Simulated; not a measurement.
**Sc2Al3Ge (P-6m2): the equilibrium volume**

Aim: the volume at which the pressure of Sc2Al3Ge (P-6m2) vanishes.

Program: an electronic-structure code. Level of theory: DFT PBE, scalar-relativistic, plane waves, PAW. These are calculated values, not measurements.

1 further run of the same task is left out (set aside as unsound or not needed).

## Step 1: Starting point

It takes space group P-6m2 (No. 187, hexagonal). The conventional cell has a = 4.143 Å, b = 4.143 Å, c = 8.343 Å, α = 90.00°, β = 90.00°, γ = 120.00°. Al (site symmetry -6m2) has 3 Al at 2.39 Å as nearest neighbours. Al (site symmetry -6m2) has 3 Ge at 2.39 Å as nearest neighbours. Ge (site symmetry -6m2) is surrounded by 3 Al at 2.39 Å. Sc (site symmetry 3m) has 9 Al at 3.17 to 3.18 Å and 3 Ge at 3.17 Å as nearest neighbours.

Structure file:

```
CELL_PARAMETERS angstrom
4.14302 0.00000 0.00000
-2.07151 3.58796 0.00000
0.00000 0.00000 8.34288
ATOMIC_POSITIONS crystal
Al 0.00000 0.00000 0.50000
Al 0.33333 0.66667 0.00000
Al 0.33333 0.66667 0.50000
Ge 0.00000 0.00000 0.00000
Sc 0.66667 0.33333 0.24928
Sc 0.66667 0.33333 0.75072
```

## Step 2: At the starting volume (PBE, 6×6×2 mesh)

Contents of input.yaml:

```yaml
crystal:
  lattice:
    - [4.1430215255, 0.0, 0.0]
    - [-2.0715107627, 3.5879618895, 0.0]
    - [0.0, 0.0, 8.3428824484]
  atoms:
    - { symbol: Al, position: [0.0, 0.0, 0.5] }
    - { symbol: Al, position: [0.3333333333, 0.6666666667, 0.0] }
    - { symbol: Al, position: [0.3333333333, 0.6666666667, 0.5] }
    - { symbol: Ge, position: [0.0, 0.0, 0.0] }
    - { symbol: Sc, position: [0.6666666667, 0.3333333333, 0.2492829654] }
    - { symbol: Sc, position: [0.6666666667, 0.3333333333, 0.7507170346] }
basis:
  ecutwfc: 420
kpoints:
  mp_grid: { grid: [6, 6, 2] }
hamiltonian:
  xc: pbe
scf:
  occupations: { method: gaussian, width: 0.1 }
output:
  forces: true
  stress: true
  eigenvalues: true
```

Started as:

```sh
$ dft run input.yaml --threads 8 --pin off --max-ram 14336MiB --backend cpu --events-out ev --progress --plain --runs-dir out
```

Log (excerpt; [...] marks lines left out):

```text
Warning: RAYON_NUM_THREADS=8 ignored (pool sized by the plan → 8); use --threads N
[...]
Pseudopotentials: kind: paw
Pseudopotential: Al, paw, valence charge 3, recommended cutoff 420 eV (normal), Al.paw
Pseudopotential: Ge, paw, valence charge 14, recommended cutoff 420 eV (normal), Ge.paw
Pseudopotential: Sc, paw, valence charge 11, recommended cutoff 420 eV (normal), Sc.paw
Functional definition: PBE
[...]
Crystal: 6 atoms, lattice volume = 124.017 Å³
Basis set: ecut = 420 eV, 2391 PW (Γ), exchange–correlation on 60×60×120 points (8 copies of the dense FFT grid, shifted against one another)
Bands: 29, of which v1, the nominal top of the filled ones, is band 23 counted from 1 (22 counted from 0)
Symmetry: 12 space group operations
Space group: P-6m2 (ITA 187), of the structure as read, at distance tolerance 5.0e-5 Å
k-points: 14 of 72 (time reversal used)
[...]
SCF iter   1: F=—  HF=-10180.748730 eV  |F-HF|=—  |Δ(HF+E_count)|=         —  Δρ=2.55e-3  dr2=5.18e-2  ethr=1.77e-3  ⟨swp⟩=5.7  Hψ=1823  notcnv=0
[...]
SCF iter   7: F=-10180.738863 eV  HF=-10180.738863 eV  |F-HF|=1.06e-8  |Δ(HF+E_count)|=   1.13e-8  Δρ=3.03e-6  dr2=1.85e-8  ethr=2.22e-10  ⟨swp⟩=8.6  Hψ=1630  notcnv=0
[...]
SCF converged after 7 iterations
Free energy (F): -10180.738863 eV
[...]
E sigma→0 (E₀):  -10180.730121 eV
Entropy (-TS):   -0.017484 eV (-2.914 meV/atom)
Fermi energy:    8.330933 eV
[...]
--- Forces (eV/Å), atoms counted from 1 ---
  atom   1  Al     0.00000000    -0.00000000    -0.00000000
  atom   2  Al     0.00000000     0.00000000     0.00000000
  atom   3  Al     0.00000000     0.00000000     0.00000000
  atom   4  Ge    -0.00000000    -0.00000000    -0.00000000
  atom   5  Sc    -0.00000000     0.00000000     0.15352722
  atom   6  Sc     0.00000000     0.00000000    -0.15352722
[...]
--- Stress (GPa, compression-positive) ---
        2.284083       0.000000      -0.000000
        0.000000       2.284083      -0.000000
       -0.000000      -0.000000      -8.624342
  P = ⅓ Tr σ = -1.3521 GPa (-13.521 kbar)
--- Band table (eV; the first three rows and the last of 14) ---
[...]
```

Run time: 1.5 s. Hardware: 8 threads of Arm Neoverse N1, shared host; peak memory 0.48 GiB.

Read off: volume 20.669 Å³/atom, pressure -1.35 GPa, a metal on this mesh.

## Step 3: Full relaxation

input.yaml: that of step 2 with these lines changed.

```diff
@@ -15,3 +15,3 @@
 kpoints:
-  mp_grid: { grid: [6, 6, 2] }
+  mp_grid: { grid: [9, 9, 4] }
 hamiltonian:
@@ -19,3 +19,3 @@
 scf:
-  occupations: { method: gaussian, width: 0.1 }
+  occupations: { method: gaussian, width: 0.05 }
 output:
@@ -24 +24,10 @@
   eigenvalues: true
+  write_density: true
+  write_potential: true
+  elf: true
+  volumetric_format: npy
+relax:
+  adjacent_minimum: "off"
+  f_tol: 0.01
+  max_steps: 50
+  cell: { stress_tol: 0.1 }
```

Started as:

```sh
$ dft run input.yaml --threads 8 --pin off --max-ram 14336MiB --backend cpu --events-out ev --progress --plain --runs-dir out
```

Log:

```text
Warning: RAYON_NUM_THREADS=8 ignored (pool sized by the plan → 8); use --threads N
Engine: dft, aarch64-unknown-linux-gnu
Pseudopotentials: kind: paw
Pseudopotential: Al, paw, valence charge 3, recommended cutoff 420 eV (normal), Al.paw
Pseudopotential: Ge, paw, valence charge 14, recommended cutoff 420 eV (normal), Ge.paw
Pseudopotential: Sc, paw, valence charge 11, recommended cutoff 420 eV (normal), Sc.paw
Functional definition: PBE
  parameter kappa = 0.804
  parameter beta = 0.06672455060314922
  exchange = pbe_x(kappa = kappa, mu = beta*pi^2/3)
  correlation = pbe_c(beta = beta)
Crystal: 6 atoms, lattice volume = 124.017 Å³
Basis set: ecut = 420 eV, 2391 PW (Γ), exchange–correlation on 60×60×120 points (8 copies of the dense FFT grid, shifted against one another)
Bands: 29, of which v1, the nominal top of the filled ones, is band 23 counted from 1 (22 counted from 0)
Symmetry: 12 space group operations
Space group: P-6m2 (ITA 187), of the structure as read, at distance tolerance 5.0e-5 Å
k-points: 36 of 324 (time reversal used)
Non-local potential: Al, projectors of the file, l = 0: 2, l = 1: 2, l = 2: 1
Non-local potential: Ge, projectors of the file, l = 0: 2, l = 1: 2, l = 2: 3, l = 3: 1
Non-local potential: Sc, projectors of the file, l = 0: 3, l = 1: 2, l = 2: 3, l = 3: 1
PAW form: soft (Blöchl's): semilocal exchange-correlation on the pseudo side does not see the compensation charge
PAW one-centre angular grid: Al, 110 points (default); XC on 64 Gauss nodes
PAW one-centre angular grid: Ge, 590 points (default); XC on 64 Gauss nodes
PAW one-centre angular grid: Sc, 590 points (default); XC on 64 Gauss nodes
Initial density: superposition of atomic densities (neutral atoms: chi_scale 0, normalization atom), corrected by the library's trained network
Initial wavefunctions: pseudopotential atomic-orbital guess
Functional: x = pbe(κ = 0.804, μ = 0.2195149727645171), c = pbe(β = 0.06672455060314922)
SCF iter   1: F=—  HF=-10180.753726 eV  |F-HF|=—  |Δ(HF+E_count)|=         —  Δρ=2.85e-3  dr2=6.49e-2  ethr=1.77e-3  ⟨swp⟩=6.0  Hψ=4861  notcnv=0
preconditioner: auto → Kerker (q_TF=auto, 2.304 Å⁻¹)  [metal: Δε(μ)=0.004 eV  Ē_g=5.230 eV  σ=0.050 eV  W_gap=0.04  n_scr=24 (ndim 8)  ℏωp=14.5 eV  f_vac=0.000  D(μ)=3.14/eV (n_scr^D=22)]
SCF iter   2: F=—  HF=-10180.746904 eV  |F-HF|=—  |Δ(HF+E_count)|=   6.82e-3  Δρ=1.79e-3  dr2=2.89e-2  ethr=1.44e-4  ⟨swp⟩=1.3  Hψ=1342  notcnv=0
SCF iter   3: F=—  HF=-10180.742069 eV  |F-HF|=—  |Δ(HF+E_count)|=   4.83e-3  Δρ=6.14e-4  dr2=1.21e-3  ethr=6.41e-5  ⟨swp⟩=2.0  Hψ=1224  notcnv=0
SCF iter   4: F=—  HF=-10180.741604 eV  |F-HF|=—  |Δ(HF+E_count)|=   4.66e-4  Δρ=2.24e-4  dr2=1.24e-4  ethr=2.68e-6  ⟨swp⟩=2.0  Hψ=1478  notcnv=0
SCF iter   5: F=—  HF=-10180.741579 eV  |F-HF|=—  |Δ(HF+E_count)|=   2.46e-5  Δρ=6.23e-5  dr2=6.03e-6  ethr=2.75e-7  ⟨swp⟩=2.0  Hψ=1485  notcnv=0
SCF iter   6: F=—  HF=-10180.741573 eV  |F-HF|=—  |Δ(HF+E_count)|=   6.25e-6  Δρ=1.27e-5  dr2=3.65e-7  ethr=1.34e-8  ⟨swp⟩=2.0  Hψ=1330  notcnv=0  defer=24
SCF iter   7: F=-10180.741573 eV  HF=-10180.741573 eV  |F-HF|=1.07e-8  |Δ(HF+E_count)|=   2.20e-8  Δρ=3.17e-6  dr2=1.81e-8  ethr=2.22e-10  ⟨swp⟩=12.5  Hψ=6819  notcnv=0
SCF 1 converged in 7 iterations: F = -10180.741573 eV  dr2 = 1.81e-8
relax step   1: F+E_penalty+E_count = -10180.74157288 eV  Δ(F+E_penalty+E_count) = +0.000e0 eV  max|allowed force component| = 1.944e-1 eV/Å  Δτ_max = 0.0000 Å  P = -1.338 GPa  Ω = 124.017 Å³  (7 SCF iters, dr2 threshold 1.00e-7 eV, accepted)
Crystal: 6 atoms, lattice volume = 120.170 Å³
Basis set: ecut = 420 eV, 2301 PW (Γ), exchange–correlation on 60×60×120 points (8 copies of the dense FFT grid, shifted against one another)
Initial density: handed on by an earlier stage of this run
Initial wavefunctions: those handed on with the density
iter 1 solved again at ethr=1.74e-4 eV; its pass at ethr=3.10e-3 eV (dr2=7.83e-2 eV) is discarded
SCF iter   1: F=—  HF=-10181.080690 eV  |F-HF|=—  |Δ(HF+E_count)|=         —  Δρ=4.07e-3  dr2=7.90e-2  ethr=1.74e-4  ⟨swp⟩=1.0  Hψ=6039  notcnv=0
preconditioner: auto → Kerker (q_TF=auto, 2.316 Å⁻¹)  [metal: Δε(μ)=0.047 eV  Ē_g=5.288 eV  σ=0.050 eV  W_gap=0.49  n_scr=22 (ndim 8)  ℏωp=14.8 eV  f_vac=0.000  D(μ)=3.43/eV (n_scr^D=22)]
SCF iter   2: F=—  HF=-10181.070850 eV  |F-HF|=—  |Δ(HF+E_count)|=   9.84e-3  Δρ=2.17e-3  dr2=2.99e-2  ethr=1.74e-4  ⟨swp⟩=2.1  Hψ=1322  notcnv=0
SCF iter   3: F=—  HF=-10181.065510 eV  |F-HF|=—  |Δ(HF+E_count)|=   5.34e-3  Δρ=5.91e-4  dr2=2.39e-3  ethr=6.64e-5  ⟨swp⟩=2.0  Hψ=1228  notcnv=0
SCF iter   4: F=—  HF=-10181.065088 eV  |F-HF|=—  |Δ(HF+E_count)|=   4.22e-4  Δρ=2.35e-4  dr2=1.34e-4  ethr=5.31e-6  ⟨swp⟩=2.0  Hψ=1557  notcnv=0
SCF iter   5: F=—  HF=-10181.064939 eV  |F-HF|=—  |Δ(HF+E_count)|=   1.49e-4  Δρ=1.03e-4  dr2=2.50e-5  ethr=2.99e-7  ⟨swp⟩=2.0  Hψ=1498  notcnv=0
SCF iter   6: F=—  HF=-10181.064936 eV  |F-HF|=—  |Δ(HF+E_count)|=   3.45e-6  Δρ=2.14e-5  dr2=7.97e-7  ethr=5.55e-8  ⟨swp⟩=2.1  Hψ=1294  notcnv=0
SCF iter   7: F=-10181.064936 eV  HF=-10181.064936 eV  |F-HF|=2.85e-8  |Δ(HF+E_count)|=   8.22e-8  Δρ=4.95e-6  dr2=5.57e-8  ethr=1.33e-9  ⟨swp⟩=10.1  Hψ=6714  notcnv=0
SCF 2 converged in 7 iterations: F = -10181.064936 eV  dr2 = 5.57e-8
relax step   2: F+E_penalty+E_count = -10181.06493590 eV  Δ(F+E_penalty+E_count) = -3.234e-1 eV  max|allowed force component| = 1.849e-2 eV/Å  Δτ_max = 0.0254 Å  P = -0.924 GPa  Ω = 120.170 Å³  energy of the carried Pulay correction = +9.306e-4 eV  (7 SCF iters, dr2 threshold 6.00e-7 eV, accepted)
Crystal: 6 atoms, lattice volume = 115.933 Å³
Basis set: ecut = 420 eV, 2263 PW (Γ), exchange–correlation on 60×60×120 points (8 copies of the dense FFT grid, shifted against one another)
iter 1 solved again at ethr=1.72e-4 eV; its pass at ethr=3.10e-3 eV (dr2=7.76e-2 eV) is discarded
SCF iter   1: F=—  HF=-10181.269243 eV  |F-HF|=—  |Δ(HF+E_count)|=         —  Δρ=5.35e-3  dr2=7.79e-2  ethr=1.72e-4  ⟨swp⟩=1.1  Hψ=5985  notcnv=0
preconditioner: auto → Kerker (q_TF=auto, 2.330 Å⁻¹)  [metal: Δε(μ)=0.009 eV  Ē_g=5.356 eV  σ=0.050 eV  W_gap=0.10  n_scr=22 (ndim 8)  ℏωp=15.0 eV  f_vac=0.000  D(μ)=4.19/eV (n_scr^D=36)]
SCF iter   2: F=—  HF=-10181.254648 eV  |F-HF|=—  |Δ(HF+E_count)|=   1.46e-2  Δρ=2.38e-3  dr2=1.32e-2  ethr=1.72e-4  ⟨swp⟩=2.2  Hψ=1446  notcnv=0
SCF iter   3: F=—  HF=-10181.251374 eV  |F-HF|=—  |Δ(HF+E_count)|=   3.27e-3  Δρ=9.69e-4  dr2=2.24e-3  ethr=2.93e-5  ⟨swp⟩=2.2  Hψ=1300  notcnv=0
SCF iter   4: F=—  HF=-10181.250755 eV  |F-HF|=—  |Δ(HF+E_count)|=   6.19e-4  Δρ=2.46e-4  dr2=8.80e-5  ethr=4.98e-6  ⟨swp⟩=2.0  Hψ=1556  notcnv=0
SCF iter   5: F=—  HF=-10181.250626 eV  |F-HF|=—  |Δ(HF+E_count)|=   1.29e-4  Δρ=1.16e-4  dr2=1.65e-5  ethr=1.95e-7  ⟨swp⟩=2.0  Hψ=1456  notcnv=0
SCF iter   6: F=—  HF=-10181.250622 eV  |F-HF|=—  |Δ(HF+E_count)|=   4.37e-6  Δρ=2.61e-5  dr2=7.96e-7  ethr=3.66e-8  ⟨swp⟩=2.0  Hψ=1524  notcnv=0
SCF iter   7: F=-10181.250622 eV  HF=-10181.250622 eV  |F-HF|=8.84e-10  |Δ(HF+E_count)|=   1.58e-9  Δρ=4.60e-6  dr2=2.51e-8  ethr=1.33e-9  ⟨swp⟩=10.1  Hψ=6742  notcnv=0
SCF 3 converged in 7 iterations: F = -10181.250622 eV  dr2 = 2.51e-8
relax step   3: F+E_penalty+E_count = -10181.25062164 eV  Δ(F+E_penalty+E_count) = -1.857e-1 eV  max|allowed force component| = 3.137e-2 eV/Å  Δτ_max = 0.0102 Å  P = -0.038 GPa  Ω = 115.933 Å³  energy of the carried Pulay correction = +1.990e-3 eV  (7 SCF iters, dr2 threshold 6.00e-7 eV, accepted)
[... from here on, the SCF cycles and remarks between the steps are left out ...]
relax step   4: F+E_penalty+E_count = -10181.47643163 eV  Δ(F+E_penalty+E_count) = -2.258e-1 eV  max|allowed force component| = 4.485e-3 eV/Å  Δτ_max = 0.0206 Å  P = +0.018 GPa  Ω = 113.088 Å³  energy of the carried Pulay correction = +2.723e-3 eV  (7 SCF iters, dr2 threshold 6.00e-7 eV, accepted)
relax step   5: F+E_penalty+E_count = -10181.63157206 eV  Δ(F+E_penalty+E_count) = -1.551e-1 eV  max|allowed force component| = 4.853e-2 eV/Å  Δτ_max = 0.0005 Å  P = +0.364 GPa  Ω = 110.328 Å³  energy of the carried Pulay correction = +3.450e-3 eV  (6 SCF iters, dr2 threshold 6.00e-7 eV, accepted)
relax step   6: F+E_penalty+E_count = -10181.79981933 eV  Δ(F+E_penalty+E_count) = -1.682e-1 eV  max|allowed force component| = 6.514e-2 eV/Å  Δτ_max = 0.0097 Å  P = +1.275 GPa  Ω = 107.811 Å³  energy of the carried Pulay correction = +4.129e-3 eV  (6 SCF iters, dr2 threshold 6.00e-7 eV, accepted)
relax step   7: F+E_penalty+E_count = -10181.72196622 eV  Δ(F+E_penalty+E_count) = +7.785e-2 eV  max|allowed force component| = 6.161e-1 eV/Å  Δτ_max = 0.0665 Å  P = -2.441 GPa  Ω = 112.421 Å³  energy of the carried Pulay correction = +2.897e-3 eV  (6 SCF iters, dr2 threshold 6.00e-7 eV, rejected (line search))
relax step   8: F+E_penalty+E_count = -10181.81790963 eV  Δ(F+E_penalty+E_count) = -1.809e-2 eV  max|allowed force component| = 1.034e-1 eV/Å  Δτ_max = 0.0053 Å  P = -0.142 GPa  Ω = 109.389 Å³  energy of the carried Pulay correction = +3.702e-3 eV  (9 SCF iters, accepted)
relax step   9: F+E_penalty+E_count = -10181.81886934 eV  Δ(F+E_penalty+E_count) = -9.597e-4 eV  max|allowed force component| = 1.437e-2 eV/Å  Δτ_max = 0.0122 Å  P = +0.005 GPa  Ω = 109.191 Å³  energy of the carried Pulay correction = +3.755e-3 eV  (5 SCF iters, dr2 threshold 6.00e-7 eV, accepted)
relax step  10: F+E_penalty+E_count = -10181.81888430 eV  Δ(F+E_penalty+E_count) = -1.496e-5 eV  max|allowed force component| = 6.022e-4 eV/Å  Δτ_max = 0.0014 Å  P = +0.000 GPa  Ω = 109.197 Å³  energy of the carried Pulay correction = +3.754e-3 eV  (4 SCF iters, dr2 threshold 1.29e-8 eV, accepted)
relax step  11: F+E_penalty+E_count = -10181.82340905 eV  Δ(F+E_penalty+E_count) = -4.525e-3 eV  max|allowed force component| = 6.136e-4 eV/Å  Δτ_max = 0.0000 Å  P = +0.058 GPa  Ω = 109.197 Å³  stress off target by 1.02e-1 GPa  SCF on the basis re-selected at this cell (its energy is not comparable with the rows above)  (7 SCF iters)
relax step  12: F+E_penalty+E_count = -10181.82343804 eV  Δ(F+E_penalty+E_count) = -2.899e-5 eV  max|allowed force component| = 2.035e-4 eV/Å  Δτ_max = 0.0001 Å  P = +0.006 GPa  Ω = 109.254 Å³  energy of the carried Pulay correction = -1.585e-5 eV  (4 SCF iters, dr2 threshold 2.62e-8 eV, accepted)
iter 1 solved again at ethr=1.32e-8 eV; its pass at ethr=3.10e-3 eV (dr2=5.94e-6 eV) is discarded
SCF iter   1: F=—  HF=-10181.823445 eV  |F-HF|=—  |Δ(HF+E_count)|=         —  Δρ=8.47e-5  dr2=1.92e-7  ethr=1.32e-8  ⟨swp⟩=3.2  Hψ=7518  notcnv=0
preconditioner: auto → Resta (q_TF=auto, 2.353 Å⁻¹)  ε∞=9.1  [insulator: Δε(μ)=0.075 eV  Ē_g=5.455 eV  σ=0.050 eV  W_gap=0.70  n_scr=22 (ndim 8)  ℏωp=15.5 eV  f_vac=0.000  D(μ)=0.99/eV (n_scr^D=2)  ε∞_Penn≈9.1]
SCF iter   2: F=—  HF=-10181.823444 eV  |F-HF|=—  |Δ(HF+E_count)|=   8.48e-7  Δρ=4.28e-5  dr2=4.77e-8  ethr=4.26e-10  ⟨swp⟩=2.0  Hψ=1392  notcnv=0
SCF iter   3: F=—  HF=-10181.823450 eV  |F-HF|=—  |Δ(HF+E_count)|=   6.07e-6  Δρ=3.57e-6  dr2=1.98e-9  ethr=1.06e-10  ⟨swp⟩=1.1  Hψ=1111  notcnv=0
SCF iter   4: F=-10181.823450 eV  HF=-10181.823450 eV  |F-HF|=4.18e-11  |Δ(HF+E_count)|=   3.80e-8  Δρ=4.55e-7  dr2=2.17e-10  ethr=1.00e-12  ⟨swp⟩=6.8  Hψ=4826  notcnv=0
SCF 13 converged in 4 iterations: F = -10181.823450 eV  dr2 = 2.17e-10
relax step  13: F+E_penalty+E_count = -10181.82345025 eV  Δ(F+E_penalty+E_count) = -1.222e-5 eV  max|allowed force component| = 1.828e-4 eV/Å  Δτ_max = 0.0000 Å  P = +0.006 GPa  Ω = 109.254 Å³  stress off target by 1.03e-2 GPa  SCF on the basis re-selected at this cell (its energy is not comparable with the rows above)  (4 SCF iters)
basis re-selected at this cell: Δ(F+E_penalty+E_count) = -1.222e-5 eV, ΔP = +0.000 GPa vs the last step (what re-selecting the basis moved, of the pressure what is left beyond the Pulay correction that the steps carried, after the strain that the cell walked since its last selection, with what the two solves' SCF thresholds leave and, on support functions, any second-order correction that the steps lacked; it is no measure of the basis error at this ecutwfc). This SCF's stress stands 1.03e-2 GPa from its target on what of the cell is left free (relax.cell.stress_tol is 1.00e-1 GPa) and its largest allowed force component is 1.83e-4 eV/Å (relax.f_tol is 1.00e-2 eV/Å): within both
SCF converged after 4 iterations
Free energy (F): -10181.823450 eV
Harris-Foulkes:  -10181.823450 eV  (|F-HF|=4.18e-11)
Internal energy: -10181.822218 eV  (E = F + TS)
E sigma→0 (E₀):  -10181.822834 eV
Entropy (-TS):   -0.001232 eV (-0.205 meV/atom)
Fermi energy:    10.074125 eV
--- Per-component energies (eV) ---
  E_band       = -409.500760
  E_kinetic    = 705.397072
  E_local      = -4548.344894  (includes V_loc(G=0)·N_el)
  E_nonlocal   = 615.906599
  E_hartree    = 1893.688556
  E_xc         = -405.560048
  E_vxc        = -412.721419  (∫ρ·V_xc dr)
  E_paw        = -5333.754860  (= ΣΔE_a)
  E_vpaw       = -557.115540  (= ΣTr[D̂ρ^β])
  E_aug_tail   = 0.000301  (compensation charges beyond the density's cutoff)
  E_ewald      = -3109.154943
  E_smearing   = -0.001232  (= −TS)
  E_closure    = -0.000000  (closes the sum)
  Σ components = -10181.823450   (vs F -10181.823450, Δ=0.00e0)
--- Forces (eV/Å), atoms counted from 1 ---
  atom   1  Al    -0.00000000    -0.00000000     0.00000000
  atom   2  Al     0.00000000    -0.00000000     0.00000000
  atom   3  Al    -0.00000000     0.00000000    -0.00000000
  atom   4  Ge    -0.00000000     0.00000000    -0.00000000
  atom   5  Sc    -0.00000000     0.00000000     0.00018281
  atom   6  Sc    -0.00000000     0.00000000    -0.00018281
  max |Σ_I F_I| component: 1.61e-16 eV/Å
--- Stress (GPa, compression-positive) ---
        0.003752      -0.000000       0.000000
       -0.000000       0.003752      -0.000000
        0.000000      -0.000000       0.010320
  P = ⅓ Tr σ = 0.0059 GPa (0.059 kbar)
--- Band table (eV; the first three rows and the last of 36) ---
  k-point 0: bands = ["-39.5562", "-39.5217", "-18.3224", "-18.2480", "-18.2480", "-18.2079", "-18.2079", "-17.9912", "-14.6370", "-14.6370", "-14.6322", "-14.6291", "-14.6291", "-0.8168", "2.6080", "4.7488", "7.0186", "7.0186", "8.4283", "9.0044", "9.0044", "9.4463", "10.1044", "10.1044", "10.4884", "10.4884", "11.0255", "11.0255", "11.8722"]
  k-point 1: bands = ["-39.5511", "-39.5268", "-18.2749", "-18.2422", "-18.2422", "-18.2138", "-18.2138", "-18.0408", "-14.6370", "-14.6370", "-14.6322", "-14.6291", "-14.6291", "-0.6794", "1.9166", "5.8766", "7.1870", "7.1870", "8.5455", "8.9217", "8.9217", "9.3445", "9.3445", "9.3555", "10.4196", "10.4196", "10.8913", "11.8413", "11.8413"]
  k-point 2: bands = ["-39.5391", "-39.5388", "-18.2281", "-18.2281", "-18.2279", "-18.2279", "-18.1592", "-18.1587", "-14.6370", "-14.6370", "-14.6321", "-14.6291", "-14.6291", "-0.5016", "1.3910", "7.4663", "7.4663", "7.7075", "7.8078", "8.3653", "8.3653", "9.0705", "9.6698", "9.6698", "9.8236", "9.8236", "10.4279", "12.2899", "12.3056"]
  k-point 35: bands = ["-39.5385", "-39.5382", "-18.2384", "-18.2380", "-18.2375", "-18.2374", "-18.1570", "-18.1560", "-14.6374", "-14.6358", "-14.6311", "-14.6298", "-14.6285", "0.8408", "3.4736", "3.8203", "3.9534", "5.4141", "6.2186", "8.8626", "9.3258", "9.5742", "9.6164", "11.0206", "11.0947", "11.8381", "11.8402", "11.8985", "12.0795"]
--- Relaxed structure (11 steps of the walk, 10 accepted, 2 SCFs on fresh bases) ---
  F+E_penalty+E_count = -10181.82345025 eV   max|allowed force component| = 1.828e-4 eV/Å   (the final SCF, on the basis selected at the relaxed cell)
  cell:  # Å, volume = 109.2544 Å³
    - [4.492869267473006, -3.130524491231099e-11, 1.2760212487332615e-17]
    - [-2.2464346337093923, 3.890938921529659, -6.3801062435893096e-18]
    - [2.5695486287801505e-17, -8.592079704730472e-34, 6.249721105104103]
  atoms:
    - { symbol: Al, position: [-7.703719777548943e-34, 3.086458976190857e-34, 0.49999999999999994] }
    - { symbol: Al, position: [0.33333333333333337, 0.6666666666666666, 1.3861903538382704e-19] }
    - { symbol: Al, position: [0.33333333333333337, 0.6666666666666666, 0.49999999999999994] }
    - { symbol: Ge, position: [1.0223184743965688e-33, 3.8021596084643997e-34, 1.3861903538382723e-19] }
    - { symbol: Sc, position: [0.6666666666666667, 0.33333333333333337, 0.2503781808961049] }
    - { symbol: Sc, position: [0.6666666666666667, 0.33333333333333337, 0.7496218191038951] }
```

Wall time 50 s (8 threads of Arm Neoverse N1, shared host); peak memory 0.59 GiB.

The steps of the relaxation:

| step | energy from step 1 (meV/atom) | largest force component (eV/Å) | pressure (GPa) | volume (Å³/atom) |
| --- | --- | --- | --- | --- |
| 1 | 0.0 | 0.194 | -1.34 | 20.669 |
| 2 | -53.9 | 0.018 | -0.92 | 20.028 |
| 3 | -84.8 | 0.031 | -0.04 | 19.322 |
| 4 | -122.5 | 0.004 | 0.02 | 18.848 |
| 5 | -148.3 | 0.049 | 0.36 | 18.388 |
| 6 | -176.4 | 0.065 | 1.28 | 17.968 |
| 7 | -163.4 | 0.616 | -2.44 | 18.737 |
| 8 | -179.4 | 0.103 | -0.14 | 18.232 |
| 9 | -179.5 | 0.014 | 0.01 | 18.198 |
| 10 | -179.6 | 0.001 | 0.00 | 18.200 |
| 11 | -180.3 | 0.001 | 0.06 | 18.200 |
| 12 | -180.3 | 0.000 | 0.01 | 18.209 |
| 13 | -180.3 | 0.000 | 0.01 | 18.209 |

Step 1 is the start. Step 7 was tried and not accepted. Step 11 repeats a cell on a basis chosen anew, so the energy can jump there without a move. Step 13 repeats the geometry before it on a plane-wave basis chosen anew for the final cell, which leaves the energy as it was.

Read off: volume 18.209 Å³/atom, pressure 0.01 GPa, a metal on this mesh.

(Continued in part 2 of 2.)
